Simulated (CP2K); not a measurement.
# A workflow on MgHBrO (SMILES [OH][Mg][Br])

We compute energy and gradient (GFN2-xTB), then energy and forces, then energy and gradient, then energy and forces, then energy and gradient, then energy and gradient of MgHBrO. 

The results are computed with CP2K 2026.2.

5 further runs of the same task are left out: 2 that didn't finish, 3 set aside as unsound or not needed.

### 1 The structure to begin with

MgHBrO has 4 atoms, charge 0, and is taken as a singlet. As SMILES, `[OH][Mg][Br]`. 

Bond lengths: O1–Mg2 1.711 Å, Mg2–Br3 2.313 Å, O1–H4 0.949 Å. Angles: O1–Mg2–Br3 128.4°, Mg2–O1–H4 145.1°.

### 2 Energy and forces at GFN2-xTB (run 1)

The input, mol.inp:

```
&FORCE_EVAL
 METHOD QS
 &DFT
  &QS
   METHOD XTB
   EPS_DEFAULT 1.0E-10
   &XTB
    GFN_TYPE TBLITE
    &TBLITE
     METHOD GFN2
    &END TBLITE
    CHECK_ATOMIC_CHARGES F
   &END XTB
  &END QS
  &POISSON
   PERIODIC NONE
   POISSON_SOLVER ANALYTIC
  &END POISSON
  ! self-consistent field
  &SCF
   SCF_GUESS ATOMIC
   EPS_SCF 1.0E-07
   MAX_SCF 150
   ADDED_MOS 8
   &DIAGONALIZATION
    ALGORITHM STANDARD
   &END DIAGONALIZATION
   &MIXING
    METHOD DIRECT_P_MIXING
    ALPHA 0.4
   &END MIXING
   &SMEAR ON
    METHOD FERMI_DIRAC
    ELECTRONIC_TEMPERATURE [K] 300
   &END SMEAR
  &END SCF
  &PRINT
   &MOMENTS
    PERIODIC F
    REFERENCE COM
    MAX_MOMENT 1
   &END MOMENTS
   &MO ON
    ENERGIES T
    OCCUPATION_NUMBERS T
    NDIGITS 6
    &EACH
     QS_SCF 0
    &END EACH
    ADD_LAST NUMERIC
   &END MO
   &HIRSHFELD OFF
   &END HIRSHFELD
  &END PRINT
 &END DFT
 &SUBSYS
  ! vacuum box
  &CELL
   ABC 13.2 12.5 12.1
   PERIODIC NONE
  &END CELL
  &COORD
   O      5.610796     6.938164     5.453135
   Mg     7.213226     6.800004     6.037845
   Br     8.211985     4.994124     7.082835
   H      4.988014     7.505876     5.017165
  &END COORD
 &END SUBSYS
 &PRINT
  &FORCES ON
  &END FORCES
 &END PRINT
&END FORCE_EVAL
&GLOBAL
 PROJECT_NAME mol
 RUN_TYPE ENERGY_FORCE
 PRINT_LEVEL MEDIUM
&END GLOBAL
```

On the command line:

```bash
$ OMP_NUM_THREADS=1 cp2k.psmp -i mol.inp -o mol.out
```

Standard output:

```text
CP2K| version string:                                       CP2K version 2026.2
[...]
 GLOBAL| Method name                                                        CP2K
[...]
 GLOBAL| Run type                                                   ENERGY_FORCE
[...]
                             - Atoms:                                          4
[...]
                             - Spherical basis functions:                     23
[...]
 Number of electrons:                                                         16
[...]
  *** SCF run converged in    25 steps ***
[...]
  Fermi energy:                                                -0.35215001193157
[...]
 TB_DIPOLE| Moment [Debye]          0.59712167       2.04162222      -0.61787525
 TB_DIPOLE| Derivative [a.u.]       0.00000000       0.00000000       0.00000000
[...]
 ENERGY| Total FORCE_EVAL ( QS ) energy [hartree]             -9.277512679126261
 FORCES| Atomic forces [hartree/bohr]
 FORCES|   Atom     x               y               z               |f|
 FORCES|      1  1.15220085E-05  2.47685374E-05 -3.43973954E-05   4.39251401E-05
 FORCES|      2 -1.17013484E-04  2.48774420E-04 -1.39232323E-04   3.08166364E-04
 FORCES|      3  3.55004333E-05 -1.80558020E-04  9.00025123E-05   2.04846117E-04
 FORCES|      4  6.99910427E-05 -9.29849376E-05  8.36272065E-05   1.43312436E-04
 FORCES| Sum     1.04083409E-17 -1.35525272E-20  2.38388953E-17
 FORCES| Total atomic force                                       2.60120486E-17
[...]
```

It took 1 s on 1 thread of Intel Xeon 6975P-C (Granite Rapids), shared host; peak memory 0.19 GiB.

### 3 Energy and gradient at GFN2-xTB (run 2)

The input, mol.inp:

```
&GLOBAL
  PROJECT mol
  RUN_TYPE ENERGY_FORCE
  PRINT_LEVEL MEDIUM
&END GLOBAL

&FORCE_EVAL
  METHOD Quickstep
  &DFT
    &QS
      METHOD XTB
      EPS_DEFAULT 1.0E-10
      &XTB
        GFN_TYPE TBLITE
        &TBLITE
          METHOD GFN2
        &END TBLITE
        CHECK_ATOMIC_CHARGES F
      &END XTB
    &END QS
    ! cluster boundary conditions
    &POISSON
      PERIODIC NONE
      POISSON_SOLVER ANALYTIC
    &END POISSON
    &SCF
      SCF_GUESS ATOMIC
      EPS_SCF 1.0E-07
      MAX_SCF 150
      ADDED_MOS 8
      &DIAGONALIZATION
        ALGORITHM STANDARD
      &END DIAGONALIZATION
      &MIXING
        METHOD DIRECT_P_MIXING
        ALPHA 0.4
      &END MIXING
      &SMEAR ON
        METHOD FERMI_DIRAC
        ELECTRONIC_TEMPERATURE [K] 300
      &END SMEAR
    &END SCF
    ! extra output
    &PRINT
      &MOMENTS
        PERIODIC F
        REFERENCE COM
        MAX_MOMENT 1
      &END MOMENTS
      &MO ON
        ENERGIES T
        OCCUPATION_NUMBERS T
        NDIGITS 6
        &EACH
          QS_SCF 0
        &END EACH
        ADD_LAST NUMERIC
      &END MO
      &HIRSHFELD OFF
      &END HIRSHFELD
    &END PRINT
  &END DFT
  ! structure
  &SUBSYS
    &CELL
      ABC 13.4 12.7 12.2
      PERIODIC NONE
    &END CELL
    &COORD
      O      5.788643     6.967201     5.557631
      Mg     7.391073     6.829041     6.142342
      Br     8.389833     5.023161     7.187332
      H      5.010167     7.676839     5.012668
    &END COORD
  &END SUBSYS
  ! extra output
  &PRINT
    &FORCES ON
    &END FORCES
  &END PRINT
&END FORCE_EVAL
```

On the command line:

```bash
$ OMP_NUM_THREADS=1 cp2k.psmp -i mol.inp -o mol.out
```

Standard output:

```text
CP2K| version string:                                       CP2K version 2026.2
[...]
 GLOBAL| Method name                                                        CP2K
[...]
 GLOBAL| Run type                                                   ENERGY_FORCE
[...]
                             - Atoms:                                          4
[...]
                             - Spherical basis functions:                     23
[...]
 Number of electrons:                                                         16
[...]
  *** SCF run converged in    27 steps ***
[...]
  Fermi energy:                                                -0.35274147222358
[...]
 TB_DIPOLE| Moment [Debye]          0.31302792       2.24999356      -0.79551506
 TB_DIPOLE| Derivative [a.u.]       0.00000000       0.00000000       0.00000000
[...]
 ENERGY| Total FORCE_EVAL ( QS ) energy [hartree]             -9.248189118627867
 FORCES| Atomic forces [hartree/bohr]
 FORCES|   Atom     x               y               z               |f|
 FORCES|      1 -6.54366348E-02  5.67067297E-02 -4.46402422E-02   9.74184663E-02
 FORCES|      2 -6.11636627E-04  2.43127165E-03 -1.17631527E-03   2.76927767E-03
 FORCES|      3  1.07866984E-04 -9.66022866E-04  4.24637503E-04   1.06073205E-03
 FORCES|      4  6.59404044E-02 -5.81719785E-02  4.53919200E-02   9.89572757E-02
 FORCES| Sum     5.55111512E-17  2.77555756E-17  2.08166817E-17
 FORCES| Total atomic force                                       6.54613942E-17
[...]
```

Wall time 1 s (1 thread of Intel Xeon 6975P-C (Granite Rapids), shared host); peak memory 0.19 GiB.

### 4 Energy and gradient at GFN2-xTB (run 3)

The input, calc.inp:

```
&GLOBAL
 PROJECT_NAME calc
 RUN_TYPE ENERGY_FORCE
 PRINT_LEVEL MEDIUM
&END GLOBAL
&FORCE_EVAL
 METHOD QS
 &DFT
  # Quickstep
  &QS
   METHOD XTB
   EPS_DEFAULT 1.0E-10
   &XTB
    GFN_TYPE TBLITE
    &TBLITE
     METHOD GFN2
    &END TBLITE
    CHECK_ATOMIC_CHARGES F
   &END XTB
  &END QS
  # isolated system
  &POISSON
   PERIODIC NONE
   POISSON_SOLVER ANALYTIC
  &END POISSON
  # SCF settings
  &SCF
   SCF_GUESS ATOMIC
   EPS_SCF 1.0E-07
   MAX_SCF 150
   ADDED_MOS 8
   &DIAGONALIZATION
    ALGORITHM STANDARD
   &END DIAGONALIZATION
   &MIXING
    METHOD DIRECT_P_MIXING
    ALPHA 0.4
   &END MIXING
   &SMEAR ON
    METHOD FERMI_DIRAC
    ELECTRONIC_TEMPERATURE [K] 300
   &END SMEAR
  &END SCF
  # extra output
  &PRINT
   &MOMENTS
    PERIODIC F
    REFERENCE COM
    MAX_MOMENT 1
   &END MOMENTS
   &MO ON
    ENERGIES T
    OCCUPATION_NUMBERS T
    NDIGITS 6
    &EACH
     QS_SCF 0
    &END EACH
    ADD_LAST NUMERIC
   &END MO
   &HIRSHFELD OFF
   &END HIRSHFELD
  &END PRINT
 &END DFT
 # atoms, cell and kinds
 &SUBSYS
  &CELL
   ABC 13.5 12.8 12.3
   PERIODIC NONE
  &END CELL
  &COORD
   O      5.916490     6.946237     5.662128
   Mg     7.518920     6.808077     6.246838
   Br     8.517680     5.002197     7.291828
   H      4.982320     7.797803     5.008172
  &END COORD
 &END SUBSYS
 # extra output
 &PRINT
  &FORCES ON
  &END FORCES
 &END PRINT
&END FORCE_EVAL
```

On the command line:

```bash
$ OMP_NUM_THREADS=1 cp2k.psmp -i calc.inp > calc.out 2>&1
```

Standard output:

```text
CP2K| version string:                                       CP2K version 2026.2
[...]
 GLOBAL| Method name                                                        CP2K
[...]
 GLOBAL| Run type                                                   ENERGY_FORCE
[...]
                             - Atoms:                                          4
[...]
                             - Spherical basis functions:                     23
[...]
 Number of electrons:                                                         16
[...]
  *** SCF run converged in    27 steps ***
[...]
  Fermi energy:                                                -0.35847955214231
[...]
 TB_DIPOLE| Moment [Debye]          0.09365756       2.40117066      -0.92877371
 TB_DIPOLE| Derivative [a.u.]       0.00000000       0.00000000       0.00000000
[...]
 ENERGY| Total FORCE_EVAL ( QS ) energy [hartree]             -9.201222708068169
 FORCES| Atomic forces [hartree/bohr]
 FORCES|   Atom     x               y               z               |f|
 FORCES|      1 -6.88652336E-02  5.85349552E-02 -4.65122946E-02   1.01647208E-01
 FORCES|      2 -1.69329606E-03  4.45644790E-03 -2.34302576E-03   5.31196283E-03
 FORCES|      3  2.22930027E-04 -1.77912825E-03  7.83666724E-04   1.95681595E-03
 FORCES|      4  7.03355997E-02 -6.12122748E-02  4.80716537E-02   1.04904352E-01
 FORCES| Sum    -1.38777878E-17  6.93889390E-17 -1.38777878E-17
 FORCES| Total atomic force                                       7.21111007E-17
[...]
```

Run time: 1 s. Hardware: 1 thread of Intel Xeon 6975P-C (Granite Rapids), shared host; peak memory 0.19 GiB.

### 5 Energy and gradient at GFN2-xTB (run 4)

The input, molecule.inp:

```
&GLOBAL
  PROJECT_NAME molecule
  RUN_TYPE ENERGY_FORCE
  PRINT_LEVEL MEDIUM
&END GLOBAL

&FORCE_EVAL
  METHOD QUICKSTEP
  &DFT
    CHARGE 0
    MULTIPLICITY 1
    &QS
      METHOD XTB
      EPS_DEFAULT 1.0E-10
      &XTB
        GFN_TYPE TBLITE
        &TBLITE
          METHOD GFN2
        &END TBLITE
        CHECK_ATOMIC_CHARGES F
      &END XTB
    &END QS
    &POISSON
      PERIODIC NONE
      POISSON_SOLVER ANALYTIC
    &END POISSON
    &SCF
      SCF_GUESS ATOMIC
      EPS_SCF 1.0E-07
      MAX_SCF 150
      ADDED_MOS 8
      &DIAGONALIZATION
        ALGORITHM STANDARD
      &END DIAGONALIZATION
      &MIXING
        METHOD DIRECT_P_MIXING
        ALPHA 0.4
      &END MIXING
      &SMEAR ON
        METHOD FERMI_DIRAC
        ELECTRONIC_TEMPERATURE [K] 300
      &END SMEAR
    &END SCF
    &PRINT
      &MOMENTS
        PERIODIC F
        REFERENCE COM
        MAX_MOMENT 1
      &END MOMENTS
      &MO ON
        ENERGIES T
        OCCUPATION_NUMBERS T
        NDIGITS 6
        &EACH
          QS_SCF 0
        &END EACH
        ADD_LAST NUMERIC
      &END MO
      &HIRSHFELD OFF
      &END HIRSHFELD
    &END PRINT
  &END DFT
  &SUBSYS
    &CELL
      ABC [angstrom] 13.7 12.9 12.4
      PERIODIC NONE
    &END CELL
    &COORD
      O      6.094338     6.925273     5.766624
      Mg     7.696768     6.787113     6.351334
      Br     8.695528     4.981233     7.396324
      H      5.004472     7.918767     5.003676
    &END COORD
  &END SUBSYS
  &PRINT
    &FORCES ON
    &END FORCES
  &END PRINT
&END FORCE_EVAL
```

On the command line:

```bash
$ OMP_NUM_THREADS=1 cp2k.psmp -i molecule.inp > molecule.out 2>&1
```

Standard output:

```text
CP2K| version string:                                       CP2K version 2026.2
[...]
 GLOBAL| Method name                                                        CP2K
[...]
 GLOBAL| Run type                                                   ENERGY_FORCE
[...]
                             - Atoms:                                          4
[...]
                             - Spherical basis functions:                     23
[...]
 Number of electrons:                                                         16
[...]
  *** SCF run converged in    27 steps ***
[...]
  Fermi energy:                                                -0.37719471465754
[...]
 TB_DIPOLE| Moment [Debye]         -0.02364461       2.48165625      -1.00005590
 TB_DIPOLE| Derivative [a.u.]       0.00000000       0.00000000       0.00000000
[...]
 ENERGY| Total FORCE_EVAL ( QS ) energy [hartree]             -9.157343714625933
 FORCES| Atomic forces [hartree/bohr]
 FORCES|   Atom     x               y               z               |f|
 FORCES|      1 -5.74503768E-02  4.80197539E-02 -3.84755767E-02   8.41832083E-02
 FORCES|      2 -3.05009766E-03  6.15134858E-03 -3.46721530E-03   7.69179868E-03
 FORCES|      3  3.57787827E-04 -2.55187212E-03  1.13298598E-03   2.81491042E-03
 FORCES|      4  6.01426867E-02 -5.16192303E-02  4.08098060E-02   8.91466655E-02
 FORCES| Sum     2.08166817E-17 -6.93889390E-18  0.00000000E+00
 FORCES| Total atomic force                                       2.19427092E-17
[...]
```

Run time: 0.96 s. Hardware: 1 thread of Intel Xeon 6975P-C (Granite Rapids), shared host; peak memory 0.18 GiB.

(Continued in part 2 of 2.)
